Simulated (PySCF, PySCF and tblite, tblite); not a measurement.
# C6H10O2: conformers and averaged spectra

Which conformers does C6H10O2 (`O=CC1CCOCC1`) populate, and what do their averaged NMR parameters look like?

Computed with tblite 0.8.0 (tight binding) and PySCF 2.14.0 (DFT, with response routines of our own); each step states its level. Atoms count from 0 throughout.

### 1 The molecule as given

18 atoms, charge 0, multiplicity 1; geometry from: MMFF94s geometry.

Bonds of the start (Å): C1–C2 1.53, C1–H8 1.10, C2–C3 1.53, C2–C7 1.52, C2–H9 1.10, C3–C4 1.53, C3–H10 1.09, C3–H11 1.09, C4–H12 1.10, C4–H13 1.10, C4–O5 1.43, C6–C7 1.52, C6–H14 1.10, C6–H15 1.09, C7–H16 1.10, C7–H17 1.10, O0–C1 1.22, O5–C6 1.42.

### 2 GFN2-xTB relaxation, conformer 1

The job: settings as JSON, then the geometry in Å.

```
{"job": {"xc": "GFN2-xTB", "basis": "xTB", "kind": "relax"}, "charge": 0, "multiplicity": 1}
O     -1.348800     2.690600    -0.712500
C     -1.624500     1.612500    -0.213300
C     -0.571700     0.610300     0.275800
C      0.815200     0.966300    -0.254300
C      1.805700    -0.143000     0.112300
O      1.351000    -1.402100    -0.392900
C      0.113300    -1.793200     0.179900
C     -0.973900    -0.791500    -0.161900
H     -2.664200     1.325800    -0.003100
H     -0.586500     0.657200     1.373400
H      1.152300     1.915000     0.162900
H      0.775600     1.067800    -1.335600
H      1.956100    -0.207600     1.198300
H      2.781700     0.069700    -0.357300
H      0.223500    -1.891200     1.271100
H     -0.145500    -2.781200    -0.204900
H     -1.140000    -0.800300    -1.249000
H     -1.928100    -1.098900     0.299500
```

Command:

```sh
$ OMP_NUM_THREADS=1 python ens_run.py task.json out
```

This one command runs the whole study; its stages follow in the order run.

What it wrote:

```text
step      E/eV     max force
  0    -709.13106    1.835
  1    -709.15929    2.281
  2    -709.19207    0.336
  3    -709.19908    0.268
  4    -709.20977    0.183
  5    -709.21183    0.149
  6    -709.21500    0.132
  7    -709.21590    0.088
  8    -709.21638    0.040
  9    -709.21663    0.046
 10    -709.21696    0.058
 11    -709.21727    0.050
 12    -709.21758    0.051
 13    -709.21788    0.048
 14    -709.21823    0.046
 15    -709.21861    0.050
 16    -709.21899    0.050
 17    -709.21935    0.039
 18    -709.21935    0.039
 19    -709.21954    0.033
 20    -709.22002    0.097
 21    -709.22014    0.081
 22    -709.22027    0.050
 23    -709.22061    0.034
 24    -709.22070    0.038
 25    -709.22087    0.024
 26    -709.22096    0.021
 27    -709.22111    0.027
 28    -709.22130    0.034
 29    -709.22154    0.039
 30    -709.22180    0.042
 31    -709.22205    0.039
 32    -709.22230    0.039
 33    -709.22255    0.039
 34    -709.22278    0.052
 35    -709.22298    0.051
 36    -709.22315    0.030
 37    -709.22325    0.020
 38    -709.22330    0.018
 39    -709.22334    0.016
 40    -709.22337    0.015
 41    -709.22340    0.015
 42    -709.22342    0.010
 43    -709.22343    0.007
 44    -709.22344    0.008
 45    -709.22345    0.008
 46    -709.22346    0.005
 47    -709.22346    0.004
 48    -709.22346    0.005
 49    -709.22347    0.006
 50    -709.22347    0.005
 51    -709.22348    0.004
```

Gain 0.092 eV; displacement 0.06 Å root mean square.

GFN2-xTB relaxation, conformer 2:

The job: settings as JSON, then the geometry in Å.

```
{"job": {"xc": "GFN2-xTB", "basis": "xTB", "kind": "relax"}, "charge": 0, "multiplicity": 1}
O     -1.553400     0.042600     2.002700
C     -1.256700    -0.830800     1.198800
C     -0.841300    -0.593900    -0.231400
C      0.533800    -1.179200    -0.501500
C      1.638100    -0.297000     0.070300
O      1.516700     1.024200    -0.462200
C      0.305300     1.656600    -0.061400
C     -0.888400     0.897100    -0.606400
H     -1.271300    -1.898800     1.517700
H     -1.596100    -1.131100    -0.832800
H      0.667500    -1.275000    -1.580300
H      0.617400    -2.197200    -0.068800
H      2.611300    -0.685700    -0.227400
H      1.625500    -0.263100     1.155800
H      0.307200     2.681600    -0.454700
H      0.273400     1.732500     1.047100
H     -1.824200     1.366100    -0.271300
H     -0.873500     0.957300    -1.705900
```

What it wrote:

```text
step      E/eV     max force
  0    -709.10625    1.912
  1    -709.13590    2.477
  2    -709.17503    0.314
  3    -709.18215    0.267
  4    -709.19994    0.214
  5    -709.20362    0.165
  6    -709.20669    0.083
  7    -709.20769    0.065
  8    -709.20868    0.069
  9    -709.20939    0.066
 10    -709.21012    0.066
 11    -709.21086    0.060
 12    -709.21170    0.064
 13    -709.21244    0.072
 14    -709.21299    0.080
 15    -709.21350    0.083
 16    -709.21422    0.078
 17    -709.21525    0.099
 18    -709.21648    0.084
 19    -709.21766    0.083
 20    -709.21882    0.090
 21    -709.22027    0.095
 22    -709.22192    0.103
 23    -709.22318    0.072
 24    -709.22383    0.059
 25    -709.22417    0.048
 26    -709.22447    0.044
 27    -709.22478    0.043
 28    -709.22505    0.046
 29    -709.22532    0.044
 30    -709.22564    0.049
 31    -709.22600    0.051
 32    -709.22632    0.043
 33    -709.22655    0.041
 34    -709.22672    0.027
 35    -709.22672    0.027
 36    -709.22680    0.021
 37    -709.22692    0.030
 38    -709.22696    0.045
 39    -709.22703    0.032
 40    -709.22710    0.021
 41    -709.22713    0.020
 42    -709.22719    0.019
 43    -709.22723    0.020
 44    -709.22727    0.019
 45    -709.22732    0.016
 46    -709.22738    0.022
 47    -709.22744    0.023
 48    -709.22749    0.023
 49    -709.22754    0.021
 50    -709.22759    0.022
 51    -709.22765    0.019
 52    -709.22770    0.017
 53    -709.22774    0.019
 54    -709.22777    0.014
 55    -709.22780    0.016
 56    -709.22784    0.018
 57    -709.22788    0.019
 58    -709.22792    0.020
 59    -709.22795    0.015
 60    -709.22797    0.013
 61    -709.22798    0.009
 62    -709.22800    0.010
 63    -709.22801    0.009
 64    -709.22802    0.010
 65    -709.22803    0.009
 66    -709.22804    0.008
 67    -709.22805    0.012
 68    -709.22806    0.010
 69    -709.22808    0.009
 70    -709.22809    0.008
 71    -709.22809    0.005
 72    -709.22810    0.005
 73    -709.22810    0.004
```

Relaxing gained 0.122 eV and moved the atoms by 0.12 Å on average (rms).

### 3 GFN2-xTB relaxation, conformer 3

The job: settings as JSON, then the geometry in Å.

```
{"job": {"xc": "GFN2-xTB", "basis": "xTB", "kind": "relax"}, "charge": 0, "multiplicity": 1}
O      3.223400    -0.595200     0.299500
C      2.178200    -0.522200    -0.370600
C      0.862200    -0.128100     0.231300
C     -0.149000    -1.260400     0.060300
C     -1.543900    -0.817500     0.484700
O     -1.935200     0.335200    -0.273600
C     -1.077200     1.456200    -0.026500
C      0.351500     1.145800    -0.457700
H      2.192100    -0.768300    -1.437800
H      0.996500     0.079500     1.300300
H      0.157200    -2.137400     0.661500
H     -0.173700    -1.593400    -0.978800
H     -1.599000    -0.590200     1.559300
H     -2.263700    -1.609800     0.267100
H     -1.123900     1.727200     1.042100
H     -1.469000     2.304400    -0.580100
H      0.360600     0.997200    -1.546700
H      1.004000     1.983400    -0.245800
```

What it wrote:

```text
step      E/eV     max force
  0    -709.07476    3.435
  1    -709.08799    4.313
  2    -709.18430    0.550
  3    -709.19151    0.270
  4    -709.20649    0.534
  5    -709.21222    0.421
  6    -709.21581    0.096
  7    -709.21717    0.087
  8    -709.21832    0.148
  9    -709.21887    0.099
 10    -709.21933    0.048
 11    -709.21981    0.103
 12    -709.22036    0.124
 13    -709.22075    0.094
 14    -709.22099    0.038
 15    -709.22099    0.038
 16    -709.22109    0.027
 17    -709.22134    0.081
 18    -709.22143    0.039
 19    -709.22151    0.040
 20    -709.22180    0.030
 21    -709.22189    0.024
 22    -709.22207    0.031
 23    -709.22225    0.046
 24    -709.22244    0.041
 25    -709.22258    0.030
 26    -709.22271    0.029
 27    -709.22288    0.049
 28    -709.22309    0.051
 29    -709.22327    0.030
 30    -709.22340    0.025
 31    -709.22350    0.023
 32    -709.22358    0.026
 33    -709.22365    0.021
 34    -709.22371    0.015
 35    -709.22376    0.016
 36    -709.22381    0.020
 37    -709.22387    0.019
 38    -709.22393    0.017
 39    -709.22397    0.016
 40    -709.22400    0.014
 41    -709.22402    0.011
 42    -709.22404    0.009
 43    -709.22405    0.009
 44    -709.22406    0.009
 45    -709.22406    0.005
 46    -709.22406    0.004
 47    -709.22407    0.003
```

The energy fell by 0.149 eV, and the atoms moved 0.05 Å (root mean square).

### 4 DFT optimisation, start 1: PBE0-D3(BJ)/def2-SVP

The job: settings as JSON, then the geometry in Å.

```
{"job": {"kind": "geom", "xc": "PBE0", "basis": "def2-SVP", "d3": "d3bj", "grid": 1, "maxiter": 40}, "charge": 0, "multiplicity": 1}
O     -1.397665     2.664889    -0.712807
C     -1.612655     1.632973    -0.144940
C     -0.577702     0.618453     0.260820
C      0.825205     1.219139     0.350176
C      1.827818     0.119367     0.700662
O      1.794944    -0.941197    -0.227667
C      0.528024    -1.547746    -0.289972
C     -0.558999    -0.559563    -0.721720
H     -2.644695     1.335386     0.134618
H     -0.880402     0.239371     1.247359
H      0.855641     2.007453     1.102185
H      1.086899     1.656924    -0.614491
H      1.615657    -0.265513     1.711840
H      2.849702     0.501861     0.676129
H      0.266462    -1.973261     0.693157
H      0.621907    -2.360240    -1.013376
H     -0.326625    -0.191370    -1.722722
H     -1.526672    -1.062439    -0.748155
```

What it wrote:

```text
step      E/eV     max force
  0    -10459.52053   0.8255
  1    -10459.56318   0.3553
  2    -10459.55686   1.4845
  3    -10459.56243   0.5122
  4    -10459.57365   0.0949
  5    -10459.57588   0.4639
  6    -10459.57737   0.4000
  7    -10459.58132   0.4204
  8    -10459.58112   0.5012
  9    -10459.58360   0.1867
 10    -10459.58391   0.1720
 11    -10459.58433   0.0679
 12    -10459.58442   0.0856
 13    -10459.58450   0.0200
```

Run time: 2.4 min. Hardware: 1 thread of Arm Neoverse V2, shared host; peak memory 0.67 GiB.

Relaxing gained 0.064 eV and moved the atoms by 0.14 Å on average (rms).

### 5 DFT optimisation, start 2: PBE0-D3(BJ)/def2-SVP

The job: settings as JSON, then the geometry in Å.

```
{"job": {"kind": "geom", "xc": "PBE0", "basis": "def2-SVP", "d3": "d3bj", "grid": 1, "maxiter": 40}, "charge": 0, "multiplicity": 1}
O     -1.758519     0.038899     1.930137
C     -1.210369    -0.765320     1.231564
C     -0.857410    -0.583115    -0.222936
C      0.513618    -1.187292    -0.544316
C      1.610009    -0.309853     0.065677
O      1.537574     1.013480    -0.402223
C      0.315714     1.623091    -0.047870
C     -0.888399     0.889422    -0.642447
H     -0.938165    -1.768604     1.621290
H     -1.629679    -1.140360    -0.771695
H      0.647872    -1.218761    -1.626817
H      0.593398    -2.202847    -0.153054
H      2.600386    -0.674128    -0.215954
H      1.521421    -0.325176     1.164867
H      0.372174     2.644244    -0.429144
H      0.219245     1.656255     1.047389
H     -1.805237     1.358348    -0.285420
H     -0.852392     0.958034    -1.730705
```

What it wrote:

```text
step      E/eV     max force
  0    -10459.53513   0.7527
  1    -10459.57089   0.3175
  2    -10459.56995   0.7834
  3    -10459.55866   0.7561
  4    -10459.57688   0.2396
  5    -10459.57739   0.1044
  6    -10459.57748   0.0125
```

Wall time 76 s (1 thread of Arm Neoverse V2, shared host); peak memory 0.67 GiB.

The energy fell by 0.042 eV, and the atoms moved 0.07 Å (root mean square).

### 6 DFT optimisation, start 3: PBE0-D3(BJ)/def2-SVP

The job: settings as JSON, then the geometry in Å.

```
{"job": {"kind": "geom", "xc": "PBE0", "basis": "def2-SVP", "d3": "d3bj", "grid": 1, "maxiter": 40}, "charge": 0, "multiplicity": 1}
O      3.220713    -0.585752     0.332825
C      2.207488    -0.518700    -0.301972
C      0.861996    -0.123780     0.240387
C     -0.146406    -1.262268     0.031958
C     -1.534662    -0.797468     0.476176
O     -1.952146     0.352444    -0.220661
C     -1.076481     1.435350    -0.013985
C      0.342804     1.121783    -0.491482
H      2.192091    -0.754433    -1.385593
H      0.960589     0.090771     1.309829
H      0.146294    -2.142727     0.604812
H     -0.181433    -1.527584    -1.026695
H     -1.527462    -0.597333     1.559601
H     -2.283788    -1.562472     0.262667
H     -1.055488     1.701970     1.054836
H     -1.497418     2.269796    -0.578362
H      0.322768     0.929864    -1.566258
H      0.991783     1.976856    -0.299738
```

What it wrote:

```text
step      E/eV     max force
  0    -10459.49182   0.8348
  1    -10459.52510   0.7024
  2    -10459.52639   0.3952
  3    -10459.52903   0.0581
  4    -10459.52910   0.0674
  5    -10459.52337   0.8195
  6    -10459.52913   0.0624
  7    -10459.52842   0.2640
  8    -10459.52916   0.0422
  9    -10459.52914   0.0151
```

Run time: 1.8 min. Hardware: 1 thread of Arm Neoverse V2, shared host; peak memory 0.66 GiB.

The energy fell by 0.037 eV, and the atoms moved 0.04 Å (root mean square).

### 7 Shieldings, conformer 1: PBE0/pcSseg-1

The job: settings as JSON, then the geometry in Å.

```
{"job": {"xc": "PBE0", "basis": "pcSseg-1", "kind": "nmr", "pop": true}, "charge": 0, "multiplicity": 1}
O     -1.395605     2.808604    -0.351074
C     -1.605651     1.641854    -0.158047
C     -0.565381     0.633570     0.251364
C      0.836507     1.217809     0.343003
C      1.840435     0.124301     0.671446
O      1.780187    -0.938221    -0.245103
C      0.522720    -1.553359    -0.275290
C     -0.575516    -0.581384    -0.683087
H     -2.638229     1.215345    -0.283399
H     -0.882760     0.276735     1.254066
H      0.876022     2.019450     1.096555
H      1.096642     1.680430    -0.622886
H      1.659778    -0.252923     1.701254
H      2.869535     0.510752     0.638350
H      0.281003    -1.984203     0.720582
H      0.592692    -2.387404    -0.989212
H     -0.390647    -0.249085    -1.718849
H     -1.554890    -1.087784    -0.668576
```

What it wrote:

```text
coarse grid: 14888 points
cycle   1  E = -384.3771933190  dE =  1.194e+00  |g| = 8.936e-01  |ddm| = 3.733e+00
cycle   2  E = -383.9497139669  dE =  4.275e-01  |g| = 1.739e+00  |ddm| = 2.672e+00
cycle   3  E = -384.5270987574  dE = -5.774e-01  |g| = 1.903e-01  |ddm| = 2.057e+00
cycle   4  E = -384.5332516011  dE = -6.153e-03  |g| = 9.569e-02  |ddm| = 2.308e-01
cycle   5  E = -384.5348791914  dE = -1.628e-03  |g| = 1.830e-02  |ddm| = 8.492e-02
cycle   6  E = -384.5349378725  dE = -5.868e-05  |g| = 7.229e-03  |ddm| = 1.926e-02
cycle   7  E = -384.5349481828  dE = -1.031e-05  |g| = 1.417e-03  |ddm| = 6.361e-03
cycle   8  E = -384.5349485706  dE = -3.878e-07  |g| = 4.540e-04  |ddm| = 2.190e-03
final grid: 143384 points
cycle   9  E = -384.6048327051  dE = -3.099e-05  |g| = 1.422e-02  |ddm| = 3.031e-02
cycle  10  E = -384.6047528444  dE =  7.986e-05  |g| = 2.510e-02  |ddm| = 2.924e-02
cycle  11  E = -384.6048703777  dE = -1.175e-04  |g| = 2.939e-03  |ddm| = 2.069e-02
cycle  12  E = -384.6048720357  dE = -1.658e-06  |g| = 4.053e-04  |ddm| = 2.404e-03
cycle  13  E = -384.6048720623  dE = -2.658e-08  |g| = 1.621e-04  |ddm| = 4.874e-04
cycle  14  E = -384.6048720674  dE = -5.075e-09  |g| = 3.956e-05  |ddm| = 1.761e-04
cycle  15  E = -384.6048720677  dE = -3.025e-10  |g| = 1.055e-05  |ddm| = 4.665e-05
converged SCF energy = -384.6048720677

GIAO shielding tensors (ppm)
atom      isotropic    diamagn.    paramagn.     s11        s22        s33       span
  0 O     -351.972     397.563    -749.535   -981.375   -451.656    377.115   1358.490
  1 C      -21.447     246.317    -267.763   -119.387    -27.776     82.823    202.210
  2 C      134.261     252.476    -118.215    104.788    137.856    160.139     55.351
  3 C      157.644     248.120     -90.475    146.679    159.242    167.012     20.333
  4 C      116.167     243.932    -127.766     90.390    101.161    156.949     66.559
  5 O      284.120     394.699    -110.579    225.635    296.533    330.191    104.556
  6 C      115.480     243.981    -128.501     91.419    101.249    153.772     62.353
  7 C      156.467     250.104     -93.637    147.446    156.177    165.778     18.331
  8 H       21.573      27.197      -5.624     19.106     19.956     25.658      6.553
  9 H       29.521      32.559      -3.038     25.980     28.625     33.959      7.979
 10 H       29.893      30.739      -0.845     25.865     27.577     36.238     10.373
 11 H       29.879      31.209      -1.329     26.266     28.082     35.290      9.024
 12 H       28.145      29.429      -1.284     23.457     27.637     33.342      9.885
 13 H       27.297      27.922      -0.625     22.635     26.408     32.849     10.213
 14 H       28.040      29.761      -1.721     23.190     27.657     33.274     10.084
 15 H       27.254      28.365      -1.111     22.590     26.388     32.785     10.196
 16 H       30.156      31.412      -1.257     26.979     27.794     35.695      8.716
 17 H       29.736      31.363      -1.628     26.162     26.887     36.158      9.996
```

Wall time 30 s (1 thread of Arm Neoverse V2, shared host); peak memory 1.1 GiB.

Key values: HOMO -7.35 eV, LUMO -0.71 eV; dipole 2.57 D.

The fields below are evaluated on a grid from the run's orbitals.

Frontier orbitals at PBE0/pcSseg-1, with the share of their density that lies nearest to each atom:

```
orbital  energy (eV)                   lies on
   HOMO        -7.35  O0 34 %; O5 21 %; H8 9 %
   LUMO        -0.71  C1 43 %; O0 32 %; H8 9 %
```

ELF in a plane through or near 7 of the atoms.

Ten even steps from '0' (0.00) to '9' (1.00):
```
0000000000000000000000000000
0000000000000000000000000000
0000000000000000000000000000
0000000022000146400000000000
0000001799600799940000000000
0000004999811899930022100000
0000001689657568601477531000
0000000154739245401577763000
0000000134158569623587763100
0000015777520363295435320000
0000015777510364386146100000
0000000135247668624799820000
0000000034429425401799950000
0000000377546679820289930000
0000001689721799980001000000
0000000588500699970000000000
0000000011000147510000000000
0000000000000000000000000000
0000000000000000000000000000
0000000000000000000000000000
```
The map spans 11.0 Å across and 9.5 Å up, centred on the molecule. Atoms in the plane (x, y in Å): C1 (2.3, 0.0), C2 (0.8, 0.0), C3 (0.1, 1.3), C4 (-1.4, 1.1), C6 (-1.3, -1.2), H10 (0.5, 2.2), H17 (0.6, -2.2).

On the surface of density 0.002 e/bohr³ the electrostatic potential runs from -1.55 V near O0 to 1.04 V near H8.

### 8 Single-point energy, conformer 1: PBE0/def2-TZVP

Changed since step 7:

```diff
@@ -1,2 +1,2 @@
-{"job": {"xc": "PBE0", "basis": "pcSseg-1", "kind": "nmr", "pop": true}, "charge": 0, "multiplicity": 1}
+{"job": {"xc": "PBE0", "basis": "def2-TZVP", "kind": "sp"}, "charge": 0, "multiplicity": 1}
 O     -1.395605     2.808604    -0.351074
```

What it wrote:

```text
coarse grid: 14888 points
cycle   1  E = -384.6394356248  dE =  1.185e+00  |g| = 9.173e-01  |ddm| = 3.133e+00
cycle   2  E = -384.1656003933  dE =  4.738e-01  |g| = 1.821e+00  |ddm| = 5.141e+00
cycle   3  E = -384.7959296351  dE = -6.303e-01  |g| = 1.950e-01  |ddm| = 4.327e+00
cycle   4  E = -384.8020045495  dE = -6.075e-03  |g| = 1.076e-01  |ddm| = 2.459e-01
cycle   5  E = -384.8040813574  dE = -2.077e-03  |g| = 2.129e-02  |ddm| = 1.053e-01
cycle   6  E = -384.8041614431  dE = -8.009e-05  |g| = 7.790e-03  |ddm| = 2.345e-02
cycle   7  E = -384.8041732193  dE = -1.178e-05  |g| = 1.630e-03  |ddm| = 9.757e-03
cycle   8  E = -384.8041737529  dE = -5.336e-07  |g| = 5.051e-04  |ddm| = 3.255e-03
final grid: 143384 points
cycle   9  E = -384.7915804286  dE = -8.292e-05  |g| = 1.373e-02  |ddm| = 1.056e-01
cycle  10  E = -384.7915061138  dE =  7.431e-05  |g| = 2.424e-02  |ddm| = 2.840e-02
cycle  11  E = -384.7916147055  dE = -1.086e-04  |g| = 2.948e-03  |ddm| = 2.226e-02
cycle  12  E = -384.7916163207  dE = -1.615e-06  |g| = 5.852e-04  |ddm| = 3.627e-03
cycle  13  E = -384.7916163760  dE = -5.525e-08  |g| = 2.043e-04  |ddm| = 6.784e-04
cycle  14  E = -384.7916163839  dE = -7.871e-09  |g| = 5.957e-05  |ddm| = 2.721e-04
cycle  15  E = -384.7916163846  dE = -7.160e-10  |g| = 1.289e-05  |ddm| = 7.111e-05
converged SCF energy = -384.7916163846
```

Wall time 26 s (1 thread of Arm Neoverse V2, shared host); peak memory 1.1 GiB.

This run: HOMO -7.33 eV, LUMO -0.75 eV; dipole 2.55 D.

(Continued in part 2 of 3.)
